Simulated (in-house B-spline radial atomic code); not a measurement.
**Og¹⁰⁺: density, ELF and screening along the radius**

Aim: the shell structure of Og¹⁰⁺ in the radial density, the electron localisation function and the screened nuclear charge, under several settings.

Method: several methods, spin-polarised, as named in each step; spherical all-electron atom at the radial basis limit. Code: in-house B-spline radial atomic code version 1.

### Step 1. Starting point

- element: oganesson (Z = 118)
- charge: +10
- electrons: 108
- configuration: [Rn] 5f14 6d6 7s2
- nucleus: point (non-relativistic runs) or finite (X2C runs)

Outer shells as boxes (Hund's rule):

[Rn] 5f14 6d6 7s2
```
[Rn] core
5f [↑↓][↑↓][↑↓][↑↓][↑↓][↑↓][↑↓]
6d [↑↓][↑ ][↑ ][↑ ][↑ ]
7s [↑↓]
```

Where spins are not typed, each open shell is filled with up spins first.

The configuration is taken from the isoelectronic series, and need not be the lowest at this charge.

### Step 2. PBEsol, X2C, [Rn] 5f14 6d6 7s2

Settings of the run:

```ini
Z = 118
electrons = 108.0
configuration = [Rn] 5f14 6d6 7s2
hamiltonian = x2c
method = pbesol
spin_polarised = True
nucleus = fermi
rms_radius = 6.1351936736526005
mass_number = 295
atomic_mass = 295.216178
speed_of_light = 137.035999084
```

Command:

```console
python run_scf.py task.json out
```

The settings of every run stand in task.json; they run in order.

Main fields of the result record, rounded:

```text
status: converged
scf [iteration, energy, orbital gradient]:
  - [1, -54248.4212341, 4.08]
  - [2, -54278.1347791, 0.795]
  - [3, -54287.5897737, 0.193]
  - [4, -54288.0431457, 0.0839]
  - [5, -54288.0870188, 0.0209]
  - [6, -54288.0919847, 0.00394]
  - [7, -54288.0922226, 0.00125]
  - [8, -54288.0922514, 9.58e-06]
  - [9, -54288.0922514, 1.56e-06]
  - [10, -54288.0922514, 7.48e-08]
energy [hartree]: {"total": -54288.0922514, "kinetic": 82787.4414946, "nuclear": -154759.763064, "coulomb": 18470.751471, "xc": -786.522153373}
orbitals [hartree, bohr; first row names the columns]:
  - ["name", "occ", "eps", "<r>", "<r^2>", "<1/r>", "r_max"]
  - ["1s up", 1.0, -8125.9234, 0.0077275, 9.3388e-05, 279.17, 0.0033399]
  - ["1s down", 1.0, -8125.9234, 0.0077275, 9.3388e-05, 279.17, 0.0033399]
  - ["2s up", 1.0, -1703.5155, 0.035741, 0.001594, 71.389, 0.030395]
  - ["2s down", 1.0, -1703.5039, 0.035741, 0.001594, 71.39, 0.030395]
  - ["2p up", 3.0, -1254.3576, 0.037366, 0.001744, 35.749, 0.028183]
  - ["2p down", 3.0, -1254.3462, 0.037366, 0.001744, 35.749, 0.028183]
  - ["3s up", 1.0, -467.00877, 0.096665, 0.01089, 23.228, 0.090196]
  - ["3s down", 1.0, -467.00266, 0.096665, 0.01089, 23.228, 0.090197]
  - ["3p up", 3.0, -347.90391, 0.10706, 0.013458, 14.064, 0.099301]
  - ["3p down", 3.0, -347.898, 0.10706, 0.013458, 14.064, 0.099301]
  - ["3d up", 5.0, -273.53372, 0.10132, 0.011998, 11.831, 0.083686]
  - ["3d down", 5.0, -273.52432, 0.10132, 0.011998, 11.831, 0.083688]
  - ["4s up", 1.0, -141.35212, 0.20785, 0.049065, 9.3915, 0.20087]
  - ["4s down", 1.0, -141.34152, 0.20786, 0.049066, 9.3912, 0.20087]
  - ["4p up", 3.0, -102.71554, 0.23567, 0.063323, 6.358, 0.22715]
  - ["4p down", 3.0, -102.70617, 0.23567, 0.063321, 6.3579, 0.22715]
  - ["4d up", 5.0, -75.017738, 0.24685, 0.070109, 5.4263, 0.23297]
  - ["4d down", 5.0, -75.006806, 0.24684, 0.070104, 5.4263, 0.23298]
  - ["5s up", 1.0, -42.954793, 0.40736, 0.18596, 4.213, 0.3977]
  - ["5s down", 1.0, -42.933191, 0.40738, 0.18598, 4.2131, 0.39768]
  - ["5p up", 3.0, -29.797784, 0.47326, 0.25161, 3.0452, 0.45824]
  - ["5p down", 3.0, -29.77796, 0.47328, 0.2516, 3.0448, 0.45829]
  - ["4f up", 7.0, -52.109157, 0.23336, 0.0626, 5.0027, 0.1951]
  - ["4f down", 7.0, -52.098728, 0.23335, 0.062592, 5.0029, 0.19511]
  - ["5d up", 5.0, -19.604307, 0.53524, 0.32419, 2.5357, 0.50724]
  - ["5d down", 5.0, -19.583966, 0.53496, 0.32375, 2.5365, 0.50733]
  - ["6s up", 1.0, -13.30151, 0.80001, 0.71123, 1.8909, 0.76845]
  - ["6s down", 1.0, -13.236405, 0.79702, 0.70604, 1.9016, 0.76674]
  - ["6p up", 3.0, -9.3577405, 0.96836, 1.0421, 1.3977, 0.91996]
  - ["6p down", 3.0, -9.2485246, 0.96482, 1.0354, 1.406, 0.91636]
  - ["5f up", 7.0, -10.933445, 0.60905, 0.42685, 2.1223, 0.5459]
  - ["5f down", 7.0, -10.903589, 0.60734, 0.42415, 2.127, 0.54579]
  - ["6d up", 5.0, -6.2419825, 1.1906, 1.5796, 1.0957, 1.1111]
  - ["6d down", 1.0, -6.1125359, 1.1923, 1.5864, 1.096, 1.1081]
  - ["7s up", 1.0, -5.4915469, 1.5366, 2.6063, 0.90754, 1.494]
  - ["7s down", 1.0, -5.3927015, 1.5491, 2.6476, 0.8958, 1.4997]
sum_r [bohr^k]: {"-1": 1448.385, "1": 44.87277, "2": 35.75823}
radius_at_0.001 [bohr]: 2.765
radius_enclosing_fraction [bohr]: {"0.5": 0.2755, "0.9": 0.9707, "0.99": 1.774}
slater [hartree]:
  F0(6d up,6d up): 0.75401
  F2(6d up,6d up): 0.41393
  F4(6d up,6d up): 0.28628
  F0(6d up,6d down): 0.75347
  F2(6d up,6d down): 0.41303
  F4(6d up,6d down): 0.28544
  F0(6d up,7s up): 0.64384
  G2(6d up,7s up): 0.20298
  F0(6d up,7s down): 0.64036
  F0(6d down,6d down): 0.75293
  F2(6d down,6d down): 0.41214
  F4(6d down,6d down): 0.2846
  F0(6d down,7s up): 0.64347
  F0(6d down,7s down): 0.63999
  G2(6d down,7s down): 0.20207
  F0(7s up,7s up): 0.58364
  F0(7s up,7s down): 0.58134
  F0(7s down,7s down): 0.57908
```

Wall time 0.24 s (1 thread, shared host).

radius_at_0.001 is where the density falls to 0.001 electrons per bohr³.

The record's radial tables, every 2nd point:

```
r (bohr)  4πr²n (1/bohr)      ELF  screened charge r·V (e)  reduced gradient s  4πr²(n↑−n↓)
 0.00240           229.2   0.9966                    115.0              0.8370   -0.0004252
 0.00372           232.0   0.9804                    113.7              0.8425   -0.0005234
 0.00579           202.2   0.8432                    111.8              0.8814   -0.0007757
 0.00900           163.0   0.3893                    109.1              0.7768    -0.001037
  0.0140           172.9   0.3568                    105.3              0.3797     0.002518
  0.0218           239.7   0.7146                    99.97              0.3158      0.03366
  0.0339           238.4   0.6609                    92.98              0.4817       0.1648
  0.0526           195.6   0.3353                    84.10              0.3008       0.3959
  0.0818           252.8   0.6882                    72.90              0.2601       0.2380
   0.127           181.4   0.3667                    60.28              0.3666      0.07187
   0.198           199.6   0.6735                    46.54              0.2305       0.6737
   0.308           99.50   0.3350                    34.09              0.4663       0.1435
   0.478           86.58   0.6380                    23.15              0.2665        1.228
   0.744           43.01   0.4562                    15.36              0.4749       0.8418
    1.16           17.45   0.5452                    11.34              0.6158        4.974
    1.80           3.388   0.4309                    10.12               1.543        1.011
    2.80         0.08287  0.05039                    10.00               8.494     0.008622
    4.35         0.00005  0.00004                    10.00               149.8      0.00000
```

### Step 3. r2SCAN, non-rel., [Rn] 5f14 6d5 7s2 8s1

Settings of the run:

```ini
Z = 118
electrons = 108.0
configuration = [Rn] 5f14 6d5 7s2 8s1
hamiltonian = nr
method = r2scan
spin_polarised = True
```

From the record:

```text
status: converged
scf [iteration, energy, orbital gradient]:
  - [1, -46298.9435076, 0.251]
  - [2, -46298.9636904, 0.00433]
  - [3, -46298.9639215, 0.00176]
  - [4, -46298.9639289, 0.000991]
  - [5, -46298.9639304, 0.000111]
  - [6, -46298.9639305, 3.23e-05]
  - [7, -46298.9639305, 4.88e-06]
  - [8, -46298.9639305, 1.18e-06]
  - [9, -46298.9639305, 7.85e-08]
energy [hartree]: {"total": -46298.9639305, "kinetic": 46292.2739811, "nuclear": -108929.044386, "coulomb": 16983.3696491, "xc": -645.563174273}
orbitals [hartree, bohr; first row names the columns]:
  - ["name", "occ", "eps", "<r>"]
  - ["1s up", 1.0, -6200.6119, 0.012795]
  - ["1s down", 1.0, -6200.6115, 0.012795]
  - ["2s up", 1.0, -1138.4826, 0.053076]
  - ["2s down", 1.0, -1138.4512, 0.053076]
  - ["2p up", 3.0, -1110.0724, 0.044642]
  - ["2p down", 3.0, -1110.0493, 0.044642]
  - ["3s up", 1.0, -317.86108, 0.1297]
  - ["3s down", 1.0, -317.85207, 0.1297]
  - ["3p up", 3.0, -303.23853, 0.12232]
  - ["3p down", 3.0, -303.23021, 0.12232]
  - ["3d up", 5.0, -275.92292, 0.10505]
  - ["3d down", 5.0, -275.90571, 0.10505]
  - ["4s up", 1.0, -97.530762, 0.26513]
  - ["4s down", 1.0, -97.5233, 0.2651]
  - ["4p up", 3.0, -90.199201, 0.26173]
  - ["4p down", 3.0, -90.188501, 0.26171]
  - ["4d up", 5.0, -76.412272, 0.25234]
  - ["4d down", 5.0, -76.394134, 0.25233]
  - ["5s up", 1.0, -30.221887, 0.50991]
  - ["5s down", 1.0, -30.192726, 0.51017]
  - ["5p up", 3.0, -26.881979, 0.51924]
  - ["5p down", 3.0, -26.852203, 0.51942]
  - ["4f up", 7.0, -56.98705, 0.23053]
  - ["4f down", 7.0, -56.967844, 0.23052]
  - ["5d up", 5.0, -20.762821, 0.54012]
  - ["5d down", 5.0, -20.729466, 0.53998]
  - ["6s up", 1.0, -10.373343, 0.99436]
  - ["6s down", 1.0, -10.155198, 0.98792]
  - ["6p up", 3.0, -9.0938293, 1.0427]
  - ["6p down", 3.0, -8.8648707, 1.0375]
  - ["5f up", 7.0, -12.752742, 0.58627]
  - ["5f down", 7.0, -12.708901, 0.58462]
  - ["6d up", 5.0, -6.8779935, 1.1621]
  - ["7s up", 1.0, -4.673175, 1.8135]
  - ["7s down", 1.0, -4.6257387, 1.8424]
  - ["8s up", 1.0, -2.7460222, 2.9775]
sum_r [bohr^k]: {"-1": 923.1275, "1": 48.69446, "2": 47.68245}
```

Wall time 0.29 s (1 thread, shared host).

Meta-GGA runs start from a PBE run whose iterations are not counted.

Fields along the radius, from the same record (one point in 4):

```
r (bohr)  4πr²n (1/bohr)     ELF  screened charge r·V (e)  reduced gradient s  4πr²(n↑−n↓)
 0.00283           61.79  0.9973                    115.4              0.4462     0.002426
 0.00723           146.5  0.9586                    111.8              0.5934     0.004098
  0.0185           149.5  0.3392                    103.8              0.4476      0.01198
  0.0473           222.0  0.5780                    88.21              0.4046       0.4031
   0.121           213.7  0.5606                    63.19              0.3648     0.004655
   0.309           103.1  0.3757                    35.07              0.5313       0.1398
   0.789           35.19  0.3498                    15.51              0.5016        2.193
    2.02           2.188  0.1352                    10.42               1.516       0.4067
    5.16         0.01649  0.9923                    10.00               13.56      0.01648
```

### Step 4. PBE, X2C, [Rn] 5f14 6d5 7s2 8d1

Settings of the run:

```ini
Z = 118
electrons = 108.0
configuration = [Rn] 5f14 6d5 7s2 8d1
hamiltonian = x2c
method = pbe,pbe
spin_polarised = True
nucleus = fermi
rms_radius = 6.1351936736526005
mass_number = 295
atomic_mass = 295.216178
speed_of_light = 137.035999084
```

From the record:

```text
status: converged
scf [iteration, energy, orbital gradient]:
  - [1, -54258.7758939, 4.03]
  - [2, -54289.6304147, 0.78]
  - [3, -54298.2640203, 0.198]
  - [4, -54298.7102361, 0.0823]
  - [5, -54298.7556888, 0.0197]
  - [6, -54298.7603941, 0.00437]
  - [7, -54298.7606754, 0.00108]
  - [8, -54298.7606946, 1.2e-05]
  - [9, -54298.7606946, 2.13e-06]
  - [10, -54298.7606946, 7.37e-08]
energy [hartree]: {"total": -54298.7606946, "kinetic": 82838.6515392, "nuclear": -154759.527557, "coulomb": 18423.09858, "xc": -800.983256294}
orbitals [hartree, bohr; first row names the columns]:
  - ["name", "occ", "eps", "<r>"]
  - ["1s up", 1.0, -8129.9523, 0.0077235]
  - ["1s down", 1.0, -8129.9524, 0.0077235]
  - ["2s up", 1.0, -1704.7508, 0.035727]
  - ["2s down", 1.0, -1704.7353, 0.035727]
  - ["2p up", 3.0, -1254.9852, 0.037362]
  - ["2p down", 3.0, -1254.97, 0.037361]
  - ["3s up", 1.0, -467.69032, 0.096632]
  - ["3s down", 1.0, -467.68284, 0.096633]
  - ["3p up", 3.0, -348.42517, 0.10705]
  - ["3p down", 3.0, -348.41801, 0.10705]
  - ["3d up", 5.0, -274.0212, 0.10131]
  - ["3d down", 5.0, -274.00892, 0.10131]
  - ["4s up", 1.0, -141.89614, 0.20779]
  - ["4s down", 1.0, -141.8821, 0.20779]
  - ["4p up", 3.0, -103.2106, 0.2356]
  - ["4p down", 3.0, -103.19873, 0.2356]
  - ["4d up", 5.0, -75.492664, 0.24679]
  - ["4d down", 5.0, -75.478563, 0.24678]
  - ["5s up", 1.0, -43.425781, 0.40737]
  - ["5s down", 1.0, -43.396063, 0.4074]
  - ["5p up", 3.0, -30.267721, 0.47317]
  - ["5p down", 3.0, -30.241189, 0.47321]
  - ["4f up", 7.0, -52.576577, 0.23332]
  - ["4f down", 7.0, -52.563041, 0.2333]
  - ["5d up", 5.0, -20.067267, 0.53497]
  - ["5d down", 5.0, -20.040897, 0.5346]
  - ["6s up", 1.0, -13.738085, 0.79883]
  - ["6s down", 1.0, -13.649139, 0.7946]
  - ["6p up", 3.0, -9.7756021, 0.9639]
  - ["6p down", 3.0, -9.6232931, 0.959]
  - ["5f up", 7.0, -11.38615, 0.60823]
  - ["5f down", 7.0, -11.346852, 0.60588]
  - ["6d up", 5.0, -6.6191042, 1.1758]
  - ["7s up", 1.0, -5.7883295, 1.5128]
  - ["7s down", 1.0, -5.65065, 1.5291]
  - ["8d up", 1.0, -2.1322519, 3.5677]
sum_r [bohr^k]: {"-1": 1448.55, "1": 47.07405, "2": 47.81721}
```

It took 0.3 s on 1 thread, shared host.

The record's radial tables, every 4th point:

```
r (bohr)  4πr²n (1/bohr)       ELF  screened charge r·V (e)  reduced gradient s  4πr²(n↑−n↓)
 0.00296           234.6    0.9926                    114.4              0.8330   -0.0006799
 0.00769           174.7    0.5504                    110.2              0.8538    -0.001415
  0.0200           227.3    0.6624                    101.1              0.2969      0.03006
  0.0518           194.8    0.3319                    84.47              0.3153       0.5193
   0.135           175.1    0.3396                    58.50              0.3086       0.2268
   0.349           85.43    0.3142                    31.01              0.3023       0.9303
   0.906           28.83    0.4877                    13.56              0.5122        4.707
    2.35          0.4542   0.03012                    10.33               4.512       0.1261
    6.11         0.01728  0.003926                    10.00               12.21      0.01728
```

### Step 5. Hartree-Fock, non-rel., [Rn] 5f14 6d6 7s1 7d1

Settings of the run:

```ini
Z = 118
electrons = 108.0
configuration = [Rn] 5f14 6d6 7s1 7d1
hamiltonian = nr
method = hf
spin_polarised = True
```

From the record:

```text
status: converged
scf [iteration, energy, orbital gradient]:
  - [1, -46226.4328097, 1.81]
  - [2, -46274.1481511, 1.18]
  - [3, -46294.7789449, 0.279]
  - [4, -46295.9984999, 0.088]
  - [5, -46296.066072, 0.0328]
  - [6, -46296.083811, 0.00427]
  - [7, -46296.0839129, 0.000939]
  - [8, -46296.0839203, 7.91e-05]
  - [9, -46296.0839204, 4.87e-06]
  - [10, -46296.0839204, 4.21e-07]
energy [hartree]: {"total": -46296.0839204, "kinetic": 46296.0837231, "nuclear": -108970.052801, "coulomb": 17017.9383629, "exact_exchange": -640.053205811}
orbitals [hartree, bohr; first row names the columns]:
  - ["name", "occ", "eps", "<r>"]
  - ["1s up", 1.0, -6228.1165, 0.012794]
  - ["1s down", 1.0, -6228.1119, 0.012794]
  - ["2s up", 1.0, -1150.1266, 0.053062]
  - ["2s down", 1.0, -1150.0903, 0.053062]
  - ["2p up", 3.0, -1120.7751, 0.044655]
  - ["2p down", 3.0, -1120.7402, 0.044655]
  - ["3s up", 1.0, -323.84234, 0.12963]
  - ["3s down", 1.0, -323.81989, 0.12962]
  - ["3p up", 3.0, -308.74066, 0.12233]
  - ["3p down", 3.0, -308.72307, 0.12232]
  - ["3d up", 5.0, -280.84764, 0.10511]
  - ["3d down", 5.0, -280.82196, 0.10511]
  - ["4s up", 1.0, -100.67168, 0.26471]
  - ["4s down", 1.0, -100.64382, 0.26469]
  - ["4p up", 3.0, -93.04369, 0.2614]
  - ["4p down", 3.0, -93.017416, 0.26137]
  - ["4d up", 5.0, -78.807341, 0.25194]
  - ["4d down", 5.0, -78.76753, 0.25199]
  - ["5s up", 1.0, -31.72744, 0.50901]
  - ["5s down", 1.0, -31.662473, 0.50927]
  - ["5p up", 3.0, -28.202244, 0.51868]
  - ["5p down", 3.0, -28.139807, 0.51876]
  - ["4f up", 7.0, -58.720919, 0.23003]
  - ["4f down", 7.0, -58.700239, 0.23002]
  - ["5d up", 5.0, -21.748829, 0.53963]
  - ["5d down", 5.0, -21.66987, 0.54024]
  - ["6s up", 1.0, -10.870965, 0.99802]
  - ["6s down", 1.0, -10.493841, 0.99645]
  - ["6p up", 3.0, -9.4497048, 1.0501]
  - ["6p down", 3.0, -9.0094549, 1.0466]
  - ["5f up", 7.0, -13.141628, 0.5872]
  - ["5f down", 7.0, -13.085357, 0.58469]
  - ["6d up", 5.0, -6.9641393, 1.1728]
  - ["6d down", 1.0, -6.7308116, 1.1747]
  - ["7s up", 1.0, -4.6983899, 1.8662]
  - ["7d up", 1.0, -3.3941702, 2.2877]
sum_r [bohr^k]: {"-1": 923.475, "1": 47.49195, "2": 41.92426}
```

Wall time 0.49 s (1 thread, shared host).

Fields along the radius, from the same record (one point in 4):

```
r (bohr)  4πr²n (1/bohr)       ELF  screened charge r·V (e)  reduced gradient s  4πr²(n↑−n↓)
 0.00265           56.51    0.9976                    115.6              0.4403     0.004444
 0.00661           140.7    0.9713                    112.2              0.5738     0.008674
  0.0165           146.2    0.3647                    105.1              0.5403     0.005548
  0.0413           229.6    0.6681                    91.02              0.3738       0.2628
   0.103           235.5    0.6480                    67.97              0.2952      0.06840
   0.258           158.4    0.6722                    39.88              0.4219       0.1394
   0.645           58.30    0.5285                    18.06              0.5233     -0.03085
    1.61           5.458    0.2585                    10.56               1.189        2.722
    4.03         0.02847  0.004403                    10.00               10.69      0.02847
```

### Step 6. PBE, X2C, [Rn] 5f14 6d7 7s1

Settings of the run:

```ini
Z = 118
electrons = 108.0
configuration = [Rn] 5f14 6d7 7s1
hamiltonian = x2c
method = pbe,pbe
spin_polarised = True
nucleus = fermi
rms_radius = 6.1351936736526005
mass_number = 295
atomic_mass = 295.216178
speed_of_light = 137.035999084
```

From the record:

```text
status: converged
scf [iteration, energy, orbital gradient]:
  - [1, -54263.8653146, 4.03]
  - [2, -54293.2177218, 0.868]
  - [3, -54303.173064, 0.193]
  - [4, -54303.6313284, 0.0833]
  - [5, -54303.674544, 0.0213]
  - [6, -54303.6795808, 0.00385]
  - [7, -54303.6798123, 0.00129]
  - [8, -54303.6798437, 1.08e-05]
  - [9, -54303.6798437, 1.44e-06]
  - [10, -54303.6798437, 1.14e-07]
energy [hartree]: {"total": -54303.6798437, "kinetic": 82838.422696, "nuclear": -154826.804333, "coulomb": 18486.5327414, "xc": -801.830948268}
orbitals [hartree, bohr; first row names the columns]:
  - ["name", "occ", "eps", "<r>"]
  - ["1s up", 1.0, -8129.3454, 0.0077235]
  - ["1s down", 1.0, -8129.3411, 0.0077235]
  - ["2s up", 1.0, -1704.1141, 0.035727]
  - ["2s down", 1.0, -1704.1038, 0.035727]
  - ["2p up", 3.0, -1254.3467, 0.037362]
  - ["2p down", 3.0, -1254.3372, 0.037361]
  - ["3s up", 1.0, -467.06604, 0.096633]
  - ["3s down", 1.0, -467.06067, 0.096633]
  - ["3p up", 3.0, -347.80216, 0.10705]
  - ["3p down", 3.0, -347.79711, 0.10705]
  - ["3d up", 5.0, -273.3946, 0.10131]
  - ["3d down", 5.0, -273.38674, 0.10131]
  - ["4s up", 1.0, -141.28181, 0.2078]
  - ["4s down", 1.0, -141.27256, 0.2078]
  - ["4p up", 3.0, -102.59889, 0.23561]
  - ["4p down", 3.0, -102.59069, 0.23561]
  - ["4d up", 5.0, -74.880989, 0.2468]
  - ["4d down", 5.0, -74.871405, 0.2468]
  - ["5s up", 1.0, -42.824926, 0.40744]
  - ["5s down", 1.0, -42.806283, 0.40746]
  - ["5p up", 3.0, -29.672838, 0.47331]
  - ["5p down", 3.0, -29.65582, 0.47332]
  - ["4f up", 7.0, -51.964855, 0.23334]
  - ["4f down", 7.0, -51.955683, 0.23333]
  - ["5d up", 5.0, -19.477331, 0.53524]
  - ["5d down", 5.0, -19.459908, 0.53502]
  - ["6s up", 1.0, -13.170233, 0.80087]
  - ["6s down", 1.0, -13.117355, 0.79817]
  - ["6p up", 3.0, -9.2413703, 0.97144]
  - ["6p down", 3.0, -9.1472982, 0.96685]
  - ["5f up", 7.0, -10.802578, 0.60937]
  - ["5f down", 7.0, -10.777566, 0.60792]
  - ["6d up", 5.0, -6.152419, 1.1986]
  - ["6d down", 2.0, -6.0270677, 1.1961]
  - ["7s up", 1.0, -5.4393679, 1.5474]
sum_r [bohr^k]: {"-1": 1449.1, "1": 44.5971, "2": 34.90837}
```

Run time: 0.34 s. Hardware: 1 thread, shared host.

Fields along the radius, from the same record (one point in 4):

```
r (bohr)  4πr²n (1/bohr)      ELF  screened charge r·V (e)  reduced gradient s  4πr²(n↑−n↓)
 0.00239           229.2   0.9967                    115.0              0.8373      0.02579
 0.00579           202.2   0.8430                    111.8              0.8817     0.007124
  0.0140           172.9   0.3569                    105.3              0.3796      0.01284
  0.0338           238.8   0.6633                    93.03              0.4808       0.1253
  0.0818           252.8   0.6882                    72.89              0.2601       0.2076
   0.198           199.8   0.6741                    46.51              0.2302       0.5195
   0.478           86.86   0.6427                    23.08              0.2676       0.9047
    1.16           18.18   0.5821                    11.22              0.6213        4.171
    2.79         0.06069  0.01918                    10.00               9.701      0.04494
```

### Step 7. Results

| run | total energy (hartree) | highest level (eV) | radius holding 50 / 90 / 99 % (bohr) | radius at n = 0.001 (bohr) | ELF minima on the full grid (bohr) |
| --- | --- | --- | --- | --- | --- |
| PBEsol, X2C, [Rn] 5f14 6d6 7s2 | -54288.0923 | -146.74 | 0.276 / 0.971 / 1.77 | 2.77 | 0.011, 0.053, 0.13, 0.31, 0.74 |
| r2SCAN, non-rel., [Rn] 5f14 6d5 7s2 8s1 | -46298.9639 | -74.723 | 0.287 / 1.02 / 2.42 | 4.07 | 0.018, 0.060, 0.15, 0.39, 0.79, 2.5 |
| PBE, X2C, [Rn] 5f14 6d5 7s2 8d1 | -54298.7607 | -58.022 | 0.276 / 0.975 / 2.13 | 4.59 | 0.012, 0.052, 0.14, 0.35, 0.71, 3.0 |
| Hartree-Fock, non-rel., [Rn] 5f14 6d6 7s1 7d1 | -46296.0839 | -92.360 | 0.287 / 1.02 / 2.10 | 3.43 | 0.021, 0.065, 0.16, 0.32, 0.81, 2.0 |
| PBE, X2C, [Rn] 5f14 6d7 7s1 | -54303.6798 | -148.01 | 0.275 / 0.968 / 1.72 | 2.70 | 0.011, 0.053, 0.13, 0.31, 0.74 |

In the first run ELF has 5 minima on the grid, which mark the borders between shells. On the record's full grid the screened charge (r times the electrostatic potential) falls from 117.6 near the nucleus to 10.00 at 5.4 bohr; far out it tends to the net charge, 10. The radius that holds 99 % of the electrons runs from 1.72 bohr (PBE, X2C, [Rn] 5f14 6d7 7s1) to 2.42 bohr (r2SCAN, non-rel., [Rn] 5f14 6d5 7s2 8s1). The grid is coarse (about 24 % a step), so the places of minima are rough. For X2C runs ELF uses the non-relativistic kinetic energy density, and the fields carry no picture-change correction.
